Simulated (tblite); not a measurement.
# C2H3NO (Nitrosoethylene): GFN1-xTB

What is the electronic atomisation energy of C2H3NO (Nitrosoethylene) at GFN1-xTB? The job is set up through a Python script.

Program for the calculation: tblite 0.8.0.

19 further runs of the same task are left out: 19 set aside as unsound or not needed.

## (1) The structure to begin with

The species is C2H3NO (7 atoms), meant as a singlet with charge 0. SMILES: `C=CN=O`. Geometry: optimised at GFN1-xTB. This is one conformer, not always the lowest.

Bond lengths: C1–C2 1.330 Å, C2–N3 1.426 Å, N3–O4 1.217 Å, C1–H5 1.081 Å, C1–H6 1.082 Å, C2–H7 1.085 Å. Angles: C1–C2–N3 118.8°, C2–N3–O4 113.2°, C1–C2–H7 125.0°, N3–C2–H7 116.2°, C2–C1–H5 122.4°, C2–C1–H6 121.2°, H5–C1–H6 116.4°.

## (2) Vibrational wavenumbers at GFN1-xTB

molecule.xyz

```xyz
7

C      0.082663     1.000378    -0.389918
C     -0.090046    -0.112098     0.317740
N      0.136706    -1.370505    -0.314077
O     -0.050379    -2.318849     0.424691
H     -0.072771     1.984021     0.030005
H      0.389528     0.962901    -1.427084
H     -0.395710    -0.145848     1.358643
```

xtb_job.py

```python
import json
import numpy as np
from tblite.interface import Calculator
from tblite.interface import symbols_to_numbers
from ase.data import atomic_masses

symbols = list(map(str, np.loadtxt("molecule.xyz", skiprows=2, usecols=0, dtype=str, ndmin=1)))
numbers = np.array(symbols_to_numbers(symbols))
positions = np.loadtxt("molecule.xyz", skiprows=2, usecols=(1, 2, 3), ndmin=2) / 0.529177210903

calc = Calculator("GFN1-xTB", numbers, positions, charge=0, uhf=0)
calc.set("verbosity", 0)
calc.set("accuracy", 0.01)
wfn = calc.singlepoint()
h = 0.005  # bohr
n = positions.size
H, D = np.zeros((n, n)), np.zeros((n, 3))
for a in range(n):
    g, d = [], []
    for sign in (1, -1):
        x = positions.ravel().copy()
        x[a] += sign * h
        calc.update(x.reshape(-1, 3))
        y = calc.singlepoint()
        g.append(y.get('gradient').ravel())
        d.append(y.get('dipole'))
    H[a], D[a] = (g[0] - g[1]) / (2 * h), (d[0] - d[1]) / (2 * h)
mass = np.repeat(atomic_masses[numbers], 3)
H = (H + H.T) / 2 / np.sqrt(np.outer(mass, mass))
# project out translations and rotations
com = positions - atomic_masses[numbers] @ positions / atomic_masses[numbers].sum()
T = [np.tile(v, len(numbers)) for v in np.eye(3)] + [np.cross(com, v).ravel() for v in np.eye(3)]
U, sv, _ = np.linalg.svd((np.array(T) * np.sqrt(mass)).T)
Q = U[:, (sv > 1e-3 * sv.max()).sum():]
w, V = np.linalg.eigh(Q.T @ H @ Q)
freq = np.sign(w) * np.sqrt(np.abs(w)) * 5140.487
inten = (((Q @ V).T / np.sqrt(mass)) @ D) ** 2
inten = inten.sum(axis=1) * 974.88
print(f"E = {wfn.get('energy'):.8f} Eh, max gradient {np.abs(wfn.get('gradient')).max():.2e} Eh/bohr")
print("mode   frequency/cm^-1   IR/(km/mol)")
for i, (v, s) in enumerate(zip(freq, inten), 1):
    print(f"{i:4d} {v:14.2f} {s:14.3f}")
zpe = freq[freq > 0].sum() / 2 / 219474.63
print(f"imaginary modes: {(freq < -10).sum()}, zero-point energy {zpe:.6f} Eh = {zpe * 27.211386:.4f} eV")
out = {k: np.asarray(wfn.get(k)).tolist() for k in ("energy", "gradient", "charges", "dipole", "orbital-energies", "orbital-occupations")}
out.update(symbols=symbols, positions=(positions * 0.529177210903).tolist(), frequencies=freq.tolist(), intensities=inten.tolist(), zpe=zpe)
json.dump(out, open("results.json", "w"))
```

On the command line:

```console
$ python xtb_job.py
```

Log:

```text
E = -13.58465108 Eh, max gradient 1.58e-05 Eh/bohr
mode   frequency/cm^-1   IR/(km/mol)
   1         126.69          1.513
   2         318.14          3.444
   3         555.65          0.417
   4         594.14          8.236
   5         878.88         47.533
   6         896.30          8.641
   7         973.74         29.586
   8        1103.84         85.271
   9        1222.08          2.823
  10        1360.56         22.214
  11        1583.91        242.870
  12        1669.72          9.120
  13        3075.02          5.129
  14        3111.97          1.947
  15        3165.56          4.163
imaginary modes: 0, zero-point energy 0.047013 Eh = 1.2793 eV
```

It took 0.38 s on 1 thread of Arm Neoverse N1, shared host.

## (3) The C atom: a single-point energy at GFN1-xTB

start.xyz

```xyz
1

C      0.000000     0.000000     0.000000
```

job.py

```python
import json
import numpy as np
from tblite.interface import Calculator
from tblite.interface import symbols_to_numbers

symbols = list(map(str, np.loadtxt("start.xyz", skiprows=2, usecols=0, dtype=str, ndmin=1)))
numbers = np.array(symbols_to_numbers(symbols))
positions = np.loadtxt("start.xyz", skiprows=2, usecols=(1, 2, 3), ndmin=2) / 0.52917721

tb = Calculator("GFN1-xTB", numbers, positions, charge=0, uhf=2)
tb.set("accuracy", 0.1)
tb.add("spin-polarization", 1.0)
wfn = tb.singlepoint()

print(f"total energy: {wfn.get('energy') * 2625.4996:.8f} kJ/mol")
eps = np.atleast_2d(wfn.get("orbital-energies")) * 27.211386
occ = np.atleast_2d(wfn.get("orbital-occupations"))
filled = occ.sum(axis=0) if eps.shape[0] == 1 else occ[0]
homo = np.nonzero(filled > 0.5)[0].max()
print("  MO   occupation   energy/eV")
for i in range(max(0, homo - 4), min(eps.shape[1], homo + 5)):
    print(f"{i + 1:4d} {filled[i]:10.4f} {eps[0, i]:12.4f}")
mu = wfn.get("dipole") * 2.541746
print(f"dipole: {np.linalg.norm(mu):.4f} D, components " + " ".join(f"{c:.4f}" for c in mu))
q = wfn.get("charges")
print("Charges:", " ".join(f"{s}{i + 1}={c:+.4f}" for i, (s, c) in enumerate(zip(symbols, q))))
out = {k: np.asarray(wfn.get(k)).tolist() for k in ("energy", "gradient", "charges", "dipole", "orbital-energies", "orbital-occupations")}
out.update(symbols=symbols, positions=(positions * 0.529177210903).tolist())
json.dump(out, open("results.json", "w"))
```

Run the same way, it converges to -1.78467 Eh (log not shown).

## (4) The H atom: a single-point energy at GFN1-xTB

run.py

```python
"""GFN1-xTB single point"""
import json
import numpy as np
from tblite.interface import Calculator

symbols = ["H"]
numbers = np.array([1])
positions = np.array([
    [0.000000, 0.000000, 0.000000],
]) / 0.5291772  # angstrom to bohr

calculator = Calculator("GFN1-xTB", numbers, positions, charge=0, uhf=1)
calculator.set("accuracy", 0.1)
calculator.add("spin-polarization", 1.0)
sp = calculator.singlepoint()

print(f"E(total): {sp.get('energy'):.8f} Eh")
eps = np.atleast_2d(sp.get("orbital-energies")) * 27.211386
occ = np.atleast_2d(sp.get("orbital-occupations"))
filled = occ.sum(axis=0) if eps.shape[0] == 1 else occ[0]
homo = np.nonzero(filled > 0.5)[0].max()
print(f"HOMO {eps[0, homo]:.4f} eV")
if homo + 1 < eps.shape[1]:
    print(f"LUMO {eps[0, homo + 1]:.4f} eV, gap {eps[0, homo + 1] - eps[0, homo]:.4f} eV")
mu = sp.get("dipole") * 2.541746
print(f"|mu|: {np.linalg.norm(mu):.4f} D, components " + " ".join(f"{c:.4f}" for c in mu))
q = sp.get("charges")
print("Charges:", " ".join(f"{s}{i + 1}={c:+.4f}" for i, (s, c) in enumerate(zip(symbols, q))))
out = {k: np.asarray(sp.get(k)).tolist() for k in ("energy", "gradient", "charges", "dipole", "orbital-energies", "orbital-occupations")}
out.update(symbols=symbols, positions=(positions * 0.529177210903).tolist())
json.dump(out, open("results.json", "w"))
```

On the command line:

```console
$ python run.py
```

Log:

```text
------------------------------------------------------------
  cycle        total energy    energy error   density error
------------------------------------------------------------
      1    -0.4372419744618  -4.3724197E-01   5.0000000E-01
      2    -0.4372419744618   0.0000000E+00   3.0000000E-01
      3    -0.4372419744618   0.0000000E+00   1.7998200E-05
      4    -0.4372419744618   0.0000000E+00   1.4044321E-14
------------------------------------------------------------

 total:                                   0.001 sec
E(total): -0.43724197 Eh
HOMO -12.8725 eV
LUMO -4.1209 eV, gap 8.7516 eV
|mu|: 0.0000 D, components 0.0000 0.0000 0.0000
Charges: H1=+0.0000
```

Run time: 0.2 s. Hardware: 1 thread of Arm Neoverse N1, shared host.

## (5) The N atom: a single-point energy at GFN1-xTB

job.py

```python
# GFN1-xTB single point
import json
import numpy as np
from tblite.interface import Calculator

symbols = ["N"]
numbers = np.array([7])
positions = np.array([  # bohr
    [0.000000, 0.000000, 0.000000],
])

calculator = Calculator("GFN1-xTB", numbers, positions, charge=0, uhf=3)
calculator.set("verbosity", 0)
calculator.set("accuracy", 0.1)
calculator.add("spin-polarization", 1.0)
sp = calculator.singlepoint()

print(f"Energy: {sp.get('energy') * 27.211386:.8f} eV")
eps = np.atleast_2d(sp.get("orbital-energies")) * 27.211386
occ = np.atleast_2d(sp.get("orbital-occupations"))
filled = occ.sum(axis=0) if eps.shape[0] == 1 else occ[0]
homo = np.nonzero(filled > 0.5)[0].max()
print("  MO   occupation   energy/eV")
for i in range(max(0, homo - 4), min(eps.shape[1], homo + 5)):
    print(f"{i + 1:4d} {filled[i]:10.4f} {eps[0, i]:12.4f}")
mu = sp.get("dipole") * 2.541746
print(f"Dipole moment: {np.linalg.norm(mu):.4f} D, components " + " ".join(f"{c:.4f}" for c in mu))
q = sp.get("charges")
print("Charges:", " ".join(f"{s}{i + 1}={c:+.4f}" for i, (s, c) in enumerate(zip(symbols, q))))
out = {k: np.asarray(sp.get(k)).tolist() for k in ("energy", "gradient", "charges", "dipole", "orbital-energies", "orbital-occupations")}
out.update(symbols=symbols, positions=(positions * 0.529177210903).tolist())
json.dump(out, open("results.json", "w"))
```

Run the same way, it converges to -3.00978 Eh (log not shown).

## (6) The O atom: the energy at GFN1-xTB

run.py

```python
# GFN1-xTB single point
import json
import numpy as np
from tblite.interface import Calculator

symbols = ["O"]
numbers = np.array([8])
positions = np.array([  # bohr
    [0.000000, 0.000000, 0.000000],
])

calculator = Calculator("GFN1-xTB", numbers, positions, charge=0, uhf=2)
calculator.set("accuracy", 0.1)
calculator.add("spin-polarization", 1.0)
wfn = calculator.singlepoint()

print(f"E(total): {wfn.get('energy') * 627.5095:.8f} kcal/mol")
eps = np.atleast_2d(wfn.get("orbital-energies")) * 27.211386
occ = np.atleast_2d(wfn.get("orbital-occupations"))
filled = occ.sum(axis=0) if eps.shape[0] == 1 else occ[0]
homo = np.nonzero(filled > 0.5)[0].max()
print(f"HOMO {eps[0, homo]:.4f} eV")
if homo + 1 < eps.shape[1]:
    print(f"LUMO {eps[0, homo + 1]:.4f} eV, gap {eps[0, homo + 1] - eps[0, homo]:.4f} eV")
mu = wfn.get("dipole") * 2.541746
print(f"Dipole moment: {np.linalg.norm(mu):.4f} D, components " + " ".join(f"{c:.4f}" for c in mu))
q = wfn.get("charges")
print("Charges:", " ".join(f"{s}{i + 1}={c:+.4f}" for i, (s, c) in enumerate(zip(symbols, q))))
out = {k: np.asarray(wfn.get(k)).tolist() for k in ("energy", "gradient", "charges", "dipole", "orbital-energies", "orbital-occupations")}
out.update(symbols=symbols, positions=(positions * 0.529177210903).tolist())
json.dump(out, open("results.json", "w"))
```

On the command line:

```console
$ python run.py
```

Log:

```text
------------------------------------------------------------
  cycle        total energy    energy error   density error
------------------------------------------------------------
      1     -4.406538196070  -4.4065382E+00   1.0000000E+00
      2     -4.406538196070   0.0000000E+00   6.0000000E-01
      3     -4.406538196070   0.0000000E+00   3.5996400E-05
      4     -4.406538196070   0.0000000E+00   1.1202150E-13
------------------------------------------------------------

 total:                                   0.001 sec
E(total): -2765.14458015 kcal/mol
HOMO -19.4022 eV
Dipole moment: 0.0000 D, components 0.0000 0.0000 0.0000
Charges: O1=+0.0000
```

Wall time 0.2 s (1 thread of Arm Neoverse N1, shared host).

## (7) What came out

Level: GFN1-xTB.

```
                                     quantity         value
                       molecule: total energy  -13.58465 Eh
                      molecule: dipole moment        4.12 D
                        molecule: HOMO energy     -11.35 eV
                        molecule: LUMO energy      -9.99 eV
                      molecule: HOMO–LUMO gap       1.36 eV
           molecule: largest force on an atom    0.001 eV/Å
         molecule: lowest harmonic wavenumber      127 cm⁻¹
        molecule: highest harmonic wavenumber     3166 cm⁻¹
                  molecule: zero-point energy  123.4 kJ/mol
                         C atom: total energy   -1.78467 Eh
                        C atom: dipole moment        0.00 D
C atom: HOMO energy (as the program lists it)     -11.29 eV
             C atom: largest force on an atom    0.000 eV/Å
                         H atom: total energy   -0.43724 Eh
                        H atom: dipole moment        0.00 D
H atom: HOMO energy (as the program lists it)     -12.87 eV
             H atom: largest force on an atom    0.000 eV/Å
                         N atom: total energy   -3.00978 Eh
                        N atom: dipole moment        0.00 D
N atom: HOMO energy (as the program lists it)     -14.97 eV
             N atom: largest force on an atom    0.000 eV/Å
                         O atom: total energy   -4.40654 Eh
                        O atom: dipole moment        0.00 D
O atom: HOMO energy (as the program lists it)     -19.40 eV
             O atom: largest force on an atom    0.000 eV/Å
                electronic atomisation energy     35.028 eV
```

Taking the molecule apart into free atoms costs 35.03 eV (808 kcal/mol), before zero-point energy and without spin-orbit coupling. Tight-binding and semi-empirical models aren't fitted to free atoms, so this value can be far from the true one. All 15 modes (molecule) are real, so the shape is a minimum at this level. Mulliken charges (molecule) run from -0.36 on O4 to +0.13 on N3.
